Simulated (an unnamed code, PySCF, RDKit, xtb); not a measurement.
**CH5ClGeSi: a search for the lowest isomer**

Given the formula CH5ClGeSi and nothing else, which arrangement of the atoms is the most stable in the gas at 298.15 K, and what are its properties?

Plan: many cheap relaxations first (GFN2-xTB), then density-functional screening, relaxation at r2SCAN-D4/def2-SVP, vibrations and a final energy. The numbers are computed, not measured.

7 further runs of the same task are left out: 7 set aside as unsound or not needed.

## (1) Drawing up candidates

A program enumerates the bonding patterns with one Lewis structure each (two rings at most, one unusual centre or charged pair), with their diastereomers. O–O, O–halogen and N–halogen bonds and N–N–N chains are not drawn. That gives 75 candidates.

c032 ClC[Si][GeH3] (triplet); c040 Cl[C][SiH2][GeH3]; c047 C[SiH2][Ge][Cl]; c109 C[Si][GeH2][Cl]; c115 Cl[C@@H]1[SiH2][GeH2]1; c126 [CH3][Ge][SiH2]Cl (triplet); c137 [CH][GeH2][SiH2]Cl; c144 [CH][GeH2][SiH2]Cl (triplet); c156 [CH3][Ge@H]([SiH])[Cl] (triplet); c158 [SiH3][GeH2][C]Cl; c165 [SiH][C@H](Cl)[GeH3] (triplet); c168 C/[SiH]=[GeH]\[Cl]; c173 [SiH3][Ge][CH2]Cl (triplet); c178 Cl[Si][CH2][GeH3]; c184 [SiH3]/[GeH]=[CH]\Cl; c189 [SiH][GeH2][CH2]Cl (triplet); c219 ClC[Si][GeH3]; c245 Cl[Si][CH2][GeH3] (triplet); c248 Cl[Si@@H]1[CH2][GeH2]1; c251 Cl[SiH2][C][GeH3]; c281 C=[Si](Cl)[GeH3]; c286 Cl/[SiH]=[CH]/[GeH3]; c323 C=[SiH][GeH2][Cl]; c361 [CH3]/[GeH]=[SiH]\Cl; c388 C[SiH2][Ge][Cl] (triplet); c403 ClC[SiH2][GeH] (triplet); c414 Cl[SiH2][C][GeH3] (triplet); c437 Cl[C][SiH2][GeH3] (triplet); c444 C[Si][GeH2][Cl] (triplet); c454 [Cl][Ge@@H]1[CH2][SiH2]1; c486 [SiH2]=[C](Cl)[GeH3]; c493 Cl[SiH2][CH]=[GeH2]; c494 [SiH3][C][GeH2][Cl]; c497 [SiH3][Ge][CH2]Cl; c502 Cl[SiH2][CH2][GeH] (triplet); c508 [SiH][CH2][GeH2][Cl] (triplet); c539 [SiH3]/[GeH]=[CH]/Cl; c547 [SiH2]=[GeH][CH2]Cl; c570 [SiH3]/[CH]=[GeH]\[Cl]; c585 [SiH][C@H](Cl)[GeH3]; and 35 more.

Candidates are built by distance geometry, with a force field where one applies, in up to four conformers (letters a to d). 16 starts with atoms placed at random are added, to find patterns that the rules miss.

## (2) First filter: tight binding

All 153 starts are relaxed the same way. One of them, c437c (enumerated, embedded by distance geometry and UFF), in full:

start.xyz reads:

```xyz
9
c437c
C     -0.031281    -3.471025    -1.968550
Cl     1.423374    -3.187257    -3.066898
Ge    -1.072905    -0.437161    -1.837945
Si    -1.589266    -2.691355    -1.949502
H     -1.969415    -3.098715    -0.898255
H     -2.039515    -2.840936    -3.077775
H     -0.278177    -0.057118    -3.126590
H     -2.373547     0.497824    -2.118075
H     -0.360601    -0.009821    -0.416954
```

On the command line:

```sh
$ xtb start.xyz --gfn 2 --opt --uhf 2
```

The log of the run, shortened:

```text
* xtb version 6.7.1
[...]
          :  # basis functions                  39          :
[...]
          :  # electrons                        24          :
[...]
          :  Hamiltonian                  GFN2-xTB          :
[...]
          :  net charge                          0          :
          :  unpaired electrons                  2          :
[...]
   *** convergence criteria satisfied after 17 iterations ***
[...]
   *** GEOMETRY OPTIMIZATION CONVERGED AFTER 39 ITERATIONS ***
[...]
   *** convergence criteria satisfied after 3 iterations ***
[...]
         ::                     SUMMARY                     ::
         :::::::::::::::::::::::::::::::::::::::::::::::::::::
         :: total energy             -12.743782659205 Eh    ::
         :: gradient norm              0.000433499765 Eh/a0 ::
         :: HOMO-LUMO gap              3.443192100950 eV    ::
         ::.................................................::
         :: SCC energy               -12.814748567424 Eh    ::
         :: -> isotropic ES            0.007664698342 Eh    ::
         :: -> anisotropic ES          0.001123192787 Eh    ::
         :: -> anisotropic XC          0.000026072845 Eh    ::
         :: -> dispersion             -0.006867735650 Eh    ::
         :: repulsion energy           0.070965908219 Eh    ::
         :: add. restraining           0.000000000000 Eh    ::
         :: total charge              -0.000000000000 e     ::
         :::::::::::::::::::::::::::::::::::::::::::::::::::::
[...]
        13        1.0000           -0.3281419              -8.9292 (HOMO)
        14                         -0.2016069              -5.4860 (LUMO)
[...]
          | TOTAL ENERGY              -12.743782659205 Eh   |
          | GRADIENT NORM               0.000433499765 Eh/α |
          | HOMO-LUMO GAP               3.443192100950 eV   |
           -------------------------------------------------
[...]
```

## (3) The minima found

153 of the 153 relaxations converged; 35 ended on a minimum already found. 118 distinct structures remain, the lowest 22 here:

```
label             start              SMILES after     spin  energy (kcal/mol)           note
 c291  random and drawn       [SiH3][CH2][Ge][Cl]  singlet                0.0               
c700b             drawn       [SiH3][CH2][Ge][Cl]  singlet                2.0               
c047b             drawn           C[SiH2][Ge][Cl]  singlet                6.0               
c047a             drawn           C[SiH2][Ge][Cl]  singlet                6.4               
 c007  random and drawn   [CH3][Ge]1[SiH2][Cl]1 ‡  singlet               11.1               
c612a             drawn   [CH3][Ge]1[SiH2][Cl]1 ‡  singlet               11.7  bonds changed
c851a             drawn   [CH3][SiH]1[Cl][GeH]1 ‡  singlet               12.0  bonds changed
c454a             drawn  [CH2]1[SiH2][Cl][GeH]1 ‡  singlet               13.4  bonds changed
c168a             drawn     [CH3][SiH][GeH][Cl] ‡  singlet               17.0               
c612b             drawn         [CH3][Ge][SiH2]Cl  singlet               18.5               
c752b             drawn        Cl[SiH2][CH2][GeH]  singlet               19.4               
c752a             drawn        Cl[SiH2][CH2][GeH]  singlet               20.1               
c769b             drawn   [CH3][Ge]([SiH2])[Cl] ‡  singlet               20.6               
c883b             drawn   [CH3][Si]([Cl])[GeH2] ‡  singlet               27.3               
c978a             drawn     [CH3][GeH][SiH][Cl] ‡  singlet               28.3               
c361a             drawn     [CH3][GeH][SiH][Cl] ‡  singlet               29.0               
c109a             drawn           C[Si][GeH2][Cl]  singlet               33.6               
c109b             drawn           C[Si][GeH2][Cl]  singlet               34.9               
c710a             drawn    [CH3][Ge@H]([SiH])[Cl]  singlet               36.5               
c987a             drawn         [CH3][GeH2][Si]Cl  singlet               36.8               
c987b             drawn         [CH3][GeH2][Si]Cl  singlet               37.2               
c754b             drawn    [CH2]=[Ge]([SiH3])[Cl]  singlet               39.7
```

‡ marks the bonded skeleton alone, with all bonds drawn single: no Lewis structure was assigned that passes a check against the bond lengths.

GFN2-xTB has no spin polarisation, so it can't rank spin states and is rough for open shells.

## (4) Second filter: single points

A choice of the minima (the low ones first, few conformers of a pattern, up to a cap) and the lowest that fell apart get a single point at r2SCAN-D4/def2-SVP on the tight-binding geometry, and one at HF/STO-3G for comparison. The lowest singlets are also tried as triplets at the same geometry (label ending in t). Within 40 kcal/mol but not screened, among others: c109a, c109b, c710a, c987a, c987b, c754b. The first, c291:

input.yaml reads:

```yaml
crystal:
  periodic: [false, false, false]
  atoms:
    - {symbol: C, position_ang: [-0.768438, -0.342398, 0.216094]}
    - {symbol: Cl, position_ang: [1.380823, -2.645874, 0.316966]}
    - {symbol: Ge, position_ang: [-0.061401, -1.781089, -1.042469]}
    - {symbol: Si, position_ang: [0.299938, 1.229819, 0.248405]}
    - {symbol: H, position_ang: [-1.777261, -0.067034, -0.100544]}
    - {symbol: H, position_ang: [0.404927, 1.763360, -1.118788]}
    - {symbol: H, position_ang: [-0.324794, 2.237243, 1.114108]}
    - {symbol: H, position_ang: [-0.844981, -0.735824, 1.231238]}
    - {symbol: H, position_ang: [1.643659, 0.920577, 0.743300]}
basis:
  gaussian:
    orbitals: def2-SVP
output: {orbitals: {seedname: orbitals}}
scf:
  lower_state_search: off
hamiltonian:
  xc: {name: r2SCAN}
  dispersion: d4
```

On the command line:

```sh
$ dft run input.yaml --threads 2 --pin off --max-ram 4350MiB --events-out events.jsonl --progress --plain --runs-dir runs
```

The log of the run, shortened:

```text
Warning: RAYON_NUM_THREADS=2 ignored (pool sized by the plan → 2); use --threads N
Functional definition: r2SCAN
  name "r2SCAN"
[...]
1190 factors; their error is unknown
[...]
mean field -78021.05112880 eV, -2867.2207444157 hartree, gradient 2.4e-6 eV, S^2 0.000000; 0 other end points of the search recorded, 0 dependent functions left out
reference -78021.05113878 eV, -2867.2207447822 hartree; 37, 37 occupied and 70, 70 virtual orbitals, 1190 factors
Total energy: -78021.10879109 eV, -2867.2228634656 hartree
Checks for a lower state left out: stability, starts, cluster_reference, orbital_swaps, neighbouring_geometries, increment
```

It took 1.3 s on 2 threads of Intel Xeon 6975P-C (Granite Rapids), shared host.

Relative energies in kcal/mol, each column from its lowest structure that stays in one piece:

```
 label                       SMILES     spin  GFN2-xTB  HF/STO-3G  r2SCAN-D4/def2-SVP
  c291          [SiH3][CH2][Ge][Cl]  singlet       0.0        0.0                 0.0
 c047a              C[SiH2][Ge][Cl]  singlet       6.4        0.3                 0.5
 c047b              C[SiH2][Ge][Cl]  singlet       6.0        0.1                 1.2
 c700b          [SiH3][CH2][Ge][Cl]  singlet       2.0        2.0                 2.4
 c851a      [CH3][SiH]1[Cl][GeH]1 ‡  singlet      12.0       19.0                 5.0
 c454a     [CH2]1[SiH2][Cl][GeH]1 ‡  singlet      13.4       19.0                 7.6
  c007      [CH3][Ge]1[SiH2][Cl]1 ‡  singlet      11.1       17.7                 9.7
 c612a      [CH3][Ge]1[SiH2][Cl]1 ‡  singlet      11.7       18.5                10.4
 c752a           Cl[SiH2][CH2][GeH]  singlet      20.1       20.9                11.2
 c612b            [CH3][Ge][SiH2]Cl  singlet      18.5       12.8                12.9
 c883b      [CH3][Si]([Cl])[GeH2] ‡  singlet      27.3       45.5                14.7
 c752b           Cl[SiH2][CH2][GeH]  singlet      19.4       29.5                16.4
c047at              C[SiH2][Ge][Cl]  triplet         –          –                23.1
 c168a        [CH3][SiH][GeH][Cl] ‡  singlet      17.0       48.7                27.0
 c978a        [CH3][GeH][SiH][Cl] ‡  singlet      28.3       56.6                29.6
 c361a        [CH3][GeH][SiH][Cl] ‡  singlet      29.0       55.3                30.2
 c769b      [CH3][Ge]([SiH2])[Cl] ‡  singlet      20.6       47.0                38.9
 c291t          [SiH3][CH2][Ge][Cl]  triplet         –          –                42.7
  c089  [H][H].[SiH2][CH][Ge][Cl] ‡  singlet      53.3      100.5                51.3
```

‡ marks the bonded skeleton alone, with all bonds drawn single: no Lewis structure was assigned that passes a check against the bond lengths.

Measured from c291, GFN2-xTB misplaces c769b by 18 kcal/mol against r2SCAN-D4/def2-SVP, so minima dropped on its energies alone could hide the lowest isomer.

## (5) Patterns that tight binding lost

Some ordinary bonding patterns rearranged or fell apart under GFN2-xTB. Their starts are relaxed at r2SCAN-D4/def2-SVP instead (label ending in r). The first, c454ar:

input.yaml reads:

```yaml
basis:
  gaussian: {orbitals: def2-SVP}
crystal:
  periodic: [false, false, false]
  atoms:
    - {symbol: C, position_ang: [0.721346, -2.333603, 0.346424]}
    - {symbol: Cl, position_ang: [-2.351918, -1.021702, 0.329504]}
    - {symbol: Ge, position_ang: [-0.270519, -0.854045, -0.298438]}
    - {symbol: Si, position_ang: [1.316828, -1.021367, 1.426567]}
    - {symbol: H, position_ang: [0.082387, -0.576081, -1.779928]}
    - {symbol: H, position_ang: [0.123091, -3.137958, 0.867518]}
    - {symbol: H, position_ang: [1.528738, -2.747598, -0.386897]}
    - {symbol: H, position_ang: [2.585392, -0.404308, 1.074471]}
    - {symbol: H, position_ang: [0.633667, -0.975918, 2.775925]}
magnetization: {spin_polarized: false}
output: {orbitals: {seedname: orbitals}}
hamiltonian: {xc: r2scan, dispersion: d4}
scf: {lower_state_search: "off"}
relax: {f_tol: 0.01}
```

On the command line:

```sh
$ dft run input.yaml --threads 2 --pin off --max-ram 4350MiB --events-out events.jsonl --progress --plain --runs-dir runs
```

The log of the run, shortened:

```text
Warning: RAYON_NUM_THREADS=2 ignored (pool sized by the plan → 2); use --threads N
[...]
[... 2 set-up lines as earlier in the session ...]
[...]
1190 factors; their error is unknown
[...]
mean field -78019.91958231 eV, -2867.1791608491 hartree, gradient 6.2e-6 eV, S^2 0.000000; 0 other end points of the search recorded, 0 dependent functions left out
[...]
reference -78019.91959188 eV, -2867.1791612005 hartree; 37, 37 occupied and 70, 70 virtual orbitals, 1190 factors
[...]
Atom 5 at     0.168884    -3.213267     0.850004 Å, force    -0.002537     0.002707     0.002002 eV/Å
Atom 6 at     1.492141    -2.865919    -0.344688 Å, force     0.000839     0.000831    -0.000562 eV/Å
Atom 7 at     2.648411    -0.397735     1.223668 Å, force    -0.001939    -0.000956     0.000218 eV/Å
Atom 8 at     0.800795    -0.911539     2.813178 Å, force    -0.001223     0.001269    -0.001271 eV/Å
Dipole moment:     0.446570    -0.066373    -0.021635 e Å
Checks for a lower state left out: stability, starts, cluster_reference, orbital_swaps, neighbouring_geometries, increment
```

Wall time 21 s (2 threads of Intel Xeon 6975P-C (Granite Rapids), shared host).

Energies at r2SCAN-D4/def2-SVP after that relaxation, from the lowest structure of the screen (which was not relaxed at this level):

```
 label                    SMILES     spin  energy (kcal/mol)
c454ar  [Cl][Ge@@H]1[CH2][SiH2]1  singlet               14.4
c547ar       [SiH2]=[GeH][CH2]Cl  singlet               50.7
```

(Part 1 of 3 ends here.)
